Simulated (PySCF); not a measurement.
# C₂H₇O₂PSi: core binding energies at several levels of theory, part 2 of 4

PySCF 2.14.0. Atoms count from 0. The steps go on from the part before.

## 5. X-ray photoelectron lines: PBE0, X2C

The job: settings as JSON, then the geometry in Å.

```
{"job": {"kind": "xps", "xc": "PBE0"}, "charge": 0, "multiplicity": 1}
P      2.376554     1.085370    -0.541533
Si     0.803297    -0.394011     0.091230
O     -0.344585    -0.665170    -1.099672
C     -1.482276     0.129542    -0.814641
C     -1.551195     0.289984     0.709225
O     -0.219643     0.354779     1.188838
H      3.013155     1.021982     0.737984
H      3.215073     0.068895    -1.097317
H      1.353511    -1.693990     0.564368
H     -2.381767    -0.363473    -1.214992
H     -1.385038     1.116584    -1.304713
H     -2.090596     1.206327     0.996308
H     -2.071398    -0.571466     1.167519
```

Method: delta-SCF UKS PBE0, pcX-2 on the ionised atom, pcseg-1 elsewhere, spin-free X2C.

The log of the run:

```text
ground state, core basis on atom 0 (P), 169 functions
  cycle   1  E = -862.61076763  |g| = 7.85e-01
  cycle   2  E = -862.43712629  |g| = 1.24e+00
  cycle   3  E = -862.72863704  |g| = 5.73e-02
  cycle   4  E = -862.72925163  |g| = 2.54e-02
  cycle   5  E = -862.72941902  |g| = 5.51e-03
  cycle   6  E = -862.72942614  |g| = 1.32e-03
  cycle   7  E = -862.72942674  |g| = 5.07e-04
  cycle   8  E = -862.72942691  |g| = 1.31e-04
  E(ground) = -862.72888529 Eh
hole in P 1s of atom 0
  cycle   1  E = -782.66725938  |g| = 4.75e+00
  cycle   2  E = -782.79563294  |g| = 2.09e+00
  cycle   3  E = -783.38687868  |g| = 8.69e-01
  cycle   4  E = -783.76903113  |g| = 3.10e-01
  cycle   5  E = -783.80283711  |g| = 1.38e-01
  cycle   6  E = -783.81051211  |g| = 1.90e-02
  cycle   7  E = -783.81068137  |g| = 7.04e-03
  cycle   8  E = -783.81070101  |g| = 2.79e-03
  cycle   9  E = -783.81070386  |g| = 9.97e-04
  cycle  10  E = -783.81070532  |g| = 2.40e-04
  E(ion) = -783.81010868 Eh   <S^2> = 0.7519   hole on atom = 1.000   binding energy = 2147.489 eV
hole in P 2p of atom 0
  cycle   1  E = -857.34146651  |g| = 1.36e+00
  cycle   2  E = -857.34612118  |g| = 1.05e+00
  cycle   3  E = -857.69448520  |g| = 2.35e-01
  cycle   4  E = -857.71743703  |g| = 1.19e-01
  cycle   5  E = -857.72222036  |g| = 3.55e-02
  cycle   6  E = -857.72283349  |g| = 5.57e-03
  cycle   7  E = -857.72284683  |g| = 1.97e-03
  cycle   8  E = -857.72284747  |g| = 9.89e-04
  cycle   9  E = -857.72284848  |g| = 2.70e-04
  E(ion) = -857.72225987 Eh   <S^2> = 0.7528   hole on atom = 1.002   binding energy = 136.237 eV
  2p3/2 = 135.999 eV   2p1/2 = 136.880 eV
ground state, core basis on atom 1 (Si), 169 functions
  cycle   1  E = -862.71435912  |g| = 2.11e-01
  cycle   2  E = -862.71449744  |g| = 3.90e-02
  cycle   3  E = -862.71457160  |g| = 2.77e-02
  cycle   4  E = -862.71473989  |g| = 3.11e-03
  cycle   5  E = -862.71474075  |g| = 5.35e-04
  cycle   6  E = -862.71474234  |g| = 1.24e-04
  E(ground) = -862.71448190 Eh
hole in Si 1s of atom 1
  cycle   1  E = -793.81474900  |g| = 4.39e+00
  cycle   2  E = -793.97175537  |g| = 2.05e+00
  cycle   3  E = -794.51713821  |g| = 8.19e-01
  cycle   4  E = -794.85751884  |g| = 2.75e-01
  cycle   5  E = -794.88916074  |g| = 1.03e-01
  cycle   6  E = -794.89343357  |g| = 1.88e-02
  cycle   7  E = -794.89361137  |g| = 4.08e-03
  cycle   8  E = -794.89362172  |g| = 8.79e-04
  cycle   9  E = -794.89362108  |g| = 3.01e-04
  E(ion) = -794.89330633 Eh   <S^2> = 0.7519   hole on atom = 1.000   binding energy = 1845.508 eV
hole in Si 2p of atom 1
  cycle   1  E = -858.42921153  |g| = 1.23e+00
  cycle   2  E = -858.30045746  |g| = 1.10e+00
  cycle   3  E = -858.71213884  |g| = 2.93e-01
  cycle   4  E = -858.75683246  |g| = 8.76e-02
  cycle   5  E = -858.75891378  |g| = 4.57e-02
  cycle   6  E = -858.75987709  |g| = 4.59e-03
  cycle   7  E = -858.75988986  |g| = 1.23e-03
  cycle   8  E = -858.75989022  |g| = 3.68e-04
  E(ion) = -858.75960112 Eh   <S^2> = 0.7523   hole on atom = 1.002   binding energy = 107.618 eV
  2p3/2 = 107.358 eV   2p1/2 = 107.978 eV
ground state, core basis on atom 2 (O), 158 functions
  cycle   1  E = -862.66707918  |g| = 9.23e-02
  cycle   2  E = -862.66691260  |g| = 4.33e-02
  cycle   3  E = -862.66689678  |g| = 4.56e-02
  cycle   4  E = -862.66726350  |g| = 3.71e-03
  cycle   5  E = -862.66726721  |g| = 4.80e-04
  E(ground) = -862.66691324 Eh
hole in O 1s of atom 2
  cycle   1  E = -842.08864218  |g| = 2.24e+00
  cycle   2  E = -841.75447372  |g| = 2.13e+00
  cycle   3  E = -842.87997038  |g| = 3.41e-01
  cycle   4  E = -842.90605569  |g| = 1.76e-01
  cycle   5  E = -842.91804155  |g| = 4.67e-02
  cycle   6  E = -842.91878809  |g| = 1.02e-02
  cycle   7  E = -842.91884324  |g| = 2.07e-03
  cycle   8  E = -842.91884550  |g| = 6.36e-04
  cycle   9  E = -842.91884646  |g| = 2.50e-04
  E(ion) = -842.91878871 Eh   <S^2> = 0.7584   hole on atom = 1.000   binding energy = 537.374 eV
ground state, core basis on atom 3 (C), 158 functions
  cycle   1  E = -862.63768236  |g| = 8.66e-02
  cycle   2  E = -862.63648428  |g| = 1.04e-01
  cycle   3  E = -862.63837307  |g| = 2.00e-02
  cycle   4  E = -862.63844335  |g| = 5.70e-03
  cycle   5  E = -862.63844767  |g| = 8.22e-04
  cycle   6  E = -862.63844884  |g| = 2.27e-04
  E(ground) = -862.63792478 Eh
hole in C 1s of atom 3
  cycle   1  E = -851.35758012  |g| = 1.51e+00
  cycle   2  E = -848.81489461  |g| = 2.40e+00
  cycle   3  E = -851.58094014  |g| = 8.21e-01
  cycle   4  E = -851.85076611  |g| = 3.89e-01
  cycle   5  E = -851.90530395  |g| = 1.02e-01
  cycle   6  E = -851.90912313  |g| = 2.86e-02
  cycle   7  E = -851.90960412  |g| = 7.94e-03
  cycle   8  E = -851.90963286  |g| = 3.78e-03
  cycle   9  E = -851.90963942  |g| = 1.28e-03
  cycle  10  E = -851.90964184  |g| = 5.48e-04
  cycle  11  E = -851.90964167  |g| = 2.10e-04
  E(ion) = -851.90920354 Eh   <S^2> = 0.7651   hole on atom = 1.000   binding energy = 291.943 eV
```

It took 46 s on 1 thread of Arm Neoverse V1, shared host; peak memory 0.67 GiB.

Binding energies by hole, beside the orbital energy of the ground state; the difference holds orbital relaxation and, for a density functional, its self-interaction error:

```tsv
hole	stands for	environment	ΔSCF (eV; 2p as the shell's mean)	−ε (eV)	⟨S²⟩
P1s on P0	P0	phosphorus bonded to Si, 2 H	2147.49	2106.4	0.752
P2p on P0	P0	phosphorus bonded to Si, 2 H	136.29	129.0	0.753
Si1s on Si1	Si1	silicon bonded to 2 O, P, H, in a 5-membered ring	1845.51	1807.8	0.752
Si2p on Si1	Si1	silicon bonded to 2 O, P, H, in a 5-membered ring	107.56	100.6	0.752
O1s on O2	O2, O5	oxygen bonded to C, Si, in a 5-membered ring	537.37	523.1	0.758
C1s on C3	C3, C4	sp3 CH2 bonded to O	291.94	280.0	0.765
```

Each hole run stands for the others of its class of like atoms.

With the spin-orbit splitting: P0 2p3/2 136.00, 2p1/2 136.88 eV; Si1 2p3/2 107.36, 2p1/2 107.98 eV. The table gives each 2p level as the mean over the whole 2p shell (two parts 2p3/2, one part 2p1/2), which differs a little from the single hole in the log.

## 6. Core holes by ΔSCF: PBE, X2C

The job, as its differences from that of step 5:

```diff
@@ -1,2 +1,2 @@
-{"job": {"kind": "xps", "xc": "PBE0"}, "charge": 0, "multiplicity": 1}
+{"job": {"kind": "xps", "xc": "PBE"}, "charge": 0, "multiplicity": 1}
 P      2.376554     1.085370    -0.541533
```

Level: delta-SCF UKS PBE, pcX-2 on the ionised atom, pcseg-1 elsewhere, spin-free X2C.

The log of the run:

```text
ground state, core basis on atom 0 (P), 169 functions
  cycle   1  E = -862.51256678  |g| = 8.97e-01
  cycle   2  E = -861.88264676  |g| = 1.98e+00
  cycle   3  E = -862.66589783  |g| = 1.27e-01
  cycle   4  E = -862.66905915  |g| = 7.12e-02
  cycle   5  E = -862.67033338  |g| = 1.92e-02
  cycle   6  E = -862.67041366  |g| = 9.20e-03
  cycle   7  E = -862.67042763  |g| = 2.47e-03
  cycle   8  E = -862.67042847  |g| = 3.48e-04
  E(ground) = -862.66970468 Eh
hole in P 1s of atom 0
  cycle   1  E = -782.64624413  |g| = 4.79e+00
  cycle   2  E = -778.88260460  |g| = 3.18e+00
  cycle   3  E = -762.75125249  |g| = 4.49e+00
  cycle   4  E = -783.34313391  |g| = 8.63e-01
  cycle   5  E = -783.54718298  |g| = 7.47e-01
  cycle   6  E = -783.78283096  |g| = 1.83e-01
  cycle   7  E = -783.79436083  |g| = 9.79e-02
  cycle   8  E = -783.79865474  |g| = 2.69e-02
  cycle   9  E = -783.79887239  |g| = 1.72e-02
  cycle  10  E = -783.79899974  |g| = 2.64e-03
  cycle  11  E = -783.79900174  |g| = 6.15e-04
  cycle  12  E = -783.79900375  |g| = 2.39e-04
  E(ion) = -783.79821406 Eh   <S^2> = 0.7514   hole on atom = 1.000   binding energy = 2146.203 eV
hole in P 2p of atom 0
  cycle   1  E = -857.29385551  |g| = 1.37e+00
  cycle   2  E = -854.91467785  |g| = 2.07e+00
  cycle   3  E = -857.24075408  |g| = 8.95e-01
  cycle   4  E = -857.65255103  |g| = 2.18e-01
  cycle   5  E = -857.66485113  |g| = 1.68e-01
  cycle   6  E = -857.67748789  |g| = 4.80e-02
  cycle   7  E = -857.67857562  |g| = 1.12e-02
  cycle   8  E = -857.67864056  |g| = 4.88e-03
  cycle   9  E = -857.67864802  |g| = 2.76e-03
  cycle  10  E = -857.67865178  |g| = 5.76e-04
  cycle  11  E = -857.67865167  |g| = 9.37e-05
  E(ion) = -857.67787149 Eh   <S^2> = 0.7517   hole on atom = 1.002   binding energy = 135.835 eV
  2p3/2 = 135.604 eV   2p1/2 = 136.495 eV
ground state, core basis on atom 1 (Si), 169 functions
  cycle   1  E = -862.65411651  |g| = 2.71e-01
  cycle   2  E = -862.65400056  |g| = 6.24e-02
  cycle   3  E = -862.65383906  |g| = 5.76e-02
  cycle   4  E = -862.65463001  |g| = 9.92e-03
  cycle   5  E = -862.65466204  |g| = 2.52e-03
  cycle   6  E = -862.65466298  |g| = 5.05e-04
  cycle   7  E = -862.65466279  |g| = 1.55e-04
  E(ground) = -862.65429226 Eh
hole in Si 1s of atom 1
  cycle   1  E = -793.79063966  |g| = 4.42e+00
  cycle   2  E = -792.86268232  |g| = 2.73e+00
  cycle   3  E = -793.70707622  |g| = 1.32e+00
  cycle   4  E = -794.73829291  |g| = 5.10e-01
  cycle   5  E = -794.85471058  |g| = 2.42e-01
  cycle   6  E = -794.87589771  |g| = 9.29e-02
  cycle   7  E = -794.87926933  |g| = 2.47e-02
  cycle   8  E = -794.87975931  |g| = 6.24e-03
  cycle   9  E = -794.87977615  |g| = 3.40e-03
  cycle  10  E = -794.87978006  |g| = 1.10e-03
  cycle  11  E = -794.87978246  |g| = 1.73e-04
  E(ion) = -794.87934176 Eh   <S^2> = 0.7514   hole on atom = 1.000   binding energy = 1844.250 eV
hole in Si 2p of atom 1
  cycle   1  E = -858.38025368  |g| = 1.24e+00
  cycle   2  E = -857.62760878  |g| = 1.62e+00
  cycle   3  E = -858.57417296  |g| = 4.73e-01
  cycle   4  E = -858.69997677  |g| = 1.79e-01
  cycle   5  E = -858.70906177  |g| = 1.09e-01
  cycle   6  E = -858.71453394  |g| = 1.98e-02
  cycle   7  E = -858.71476778  |g| = 4.34e-03
  cycle   8  E = -858.71477830  |g| = 1.23e-03
  cycle   9  E = -858.71478169  |g| = 2.67e-04
  E(ion) = -858.71437282 Eh   <S^2> = 0.7516   hole on atom = 1.002   binding energy = 107.211 eV
  2p3/2 = 106.937 eV   2p1/2 = 107.566 eV
ground state, core basis on atom 2 (O), 158 functions
  cycle   1  E = -862.60625715  |g| = 1.16e-01
  cycle   2  E = -862.60546028  |g| = 7.42e-02
  cycle   3  E = -862.60506305  |g| = 8.95e-02
  cycle   4  E = -862.60652998  |g| = 1.06e-02
  cycle   5  E = -862.60656315  |g| = 1.38e-03
  cycle   6  E = -862.60656495  |g| = 4.62e-04
  E(ground) = -862.60606097 Eh
hole in O 1s of atom 2
  cycle   1  E = -842.03640720  |g| = 2.26e+00
  cycle   2  E = -839.02187606  |g| = 2.99e+00
  cycle   3  E = -842.22039970  |g| = 1.05e+00
  cycle   4  E = -842.81085102  |g| = 3.65e-01
  cycle   5  E = -842.84898807  |g| = 2.27e-01
  cycle   6  E = -842.86391715  |g| = 1.05e-01
  cycle   7  E = -842.86824406  |g| = 1.08e-02
  cycle   8  E = -842.86829396  |g| = 3.31e-03
  cycle   9  E = -842.86830078  |g| = 8.78e-04
  cycle  10  E = -842.86830127  |g| = 2.31e-04
  E(ion) = -842.86818807 Eh   <S^2> = 0.7568   hole on atom = 1.000   binding energy = 537.095 eV
ground state, core basis on atom 3 (C), 158 functions
  cycle   1  E = -862.57738666  |g| = 9.90e-02
  cycle   2  E = -862.57424690  |g| = 1.48e-01
  cycle   3  E = -862.57796703  |g| = 3.78e-02
  cycle   4  E = -862.57819250  |g| = 1.49e-02
  cycle   5  E = -862.57824410  |g| = 2.28e-03
  cycle   6  E = -862.57824317  |g| = 6.98e-04
  cycle   7  E = -862.57824270  |g| = 6.77e-05
  E(ground) = -862.57755265 Eh
hole in C 1s of atom 3
  cycle   1  E = -851.31178257  |g| = 1.52e+00
  cycle   2  E = -847.91028755  |g| = 2.81e+00
  cycle   3  E = -851.35198832  |g| = 1.04e+00
  cycle   4  E = -851.73779347  |g| = 5.84e-01
  cycle   5  E = -851.85448367  |g| = 1.57e-01
  cycle   6  E = -851.86332442  |g| = 6.23e-02
  cycle   7  E = -851.86573334  |g| = 1.46e-02
  cycle   8  E = -851.86581629  |g| = 7.22e-03
  cycle   9  E = -851.86583772  |g| = 1.60e-03
  cycle  10  E = -851.86583757  |g| = 4.63e-04
  E(ion) = -851.86525666 Eh   <S^2> = 0.7620   hole on atom = 1.000   binding energy = 291.496 eV
```

Wall time 23 s (1 thread of Arm Neoverse V1, shared host); peak memory 0.57 GiB.

The holes in one table. −ε is the ground-state orbital energy:

```tsv
hole	stands for	environment	ΔSCF (eV; 2p as the shell's mean)	−ε (eV)	⟨S²⟩
P1s on P0	P0	phosphorus bonded to Si, 2 H	2146.20	2081.4	0.751
P2p on P0	P0	phosphorus bonded to Si, 2 H	135.90	122.8	0.752
Si1s on Si1	Si1	silicon bonded to 2 O, P, H, in a 5-membered ring	1844.25	1784.6	0.751
Si2p on Si1	Si1	silicon bonded to 2 O, P, H, in a 5-membered ring	107.15	95.0	0.752
O1s on O2	O2, O5	oxygen bonded to C, Si, in a 5-membered ring	537.09	510.7	0.757
C1s on C3	C3, C4	sp3 CH2 bonded to O	291.50	270.7	0.762
```

Each hole run stands for the others of its class of like atoms.

With the spin-orbit splitting: P0 2p3/2 135.60, 2p1/2 136.49 eV; Si1 2p3/2 106.94, 2p1/2 107.57 eV. The table gives each 2p level as the mean over the whole 2p shell (two parts 2p3/2, one part 2p1/2), which differs a little from the single hole in the log.

[end of part 2 of 4]
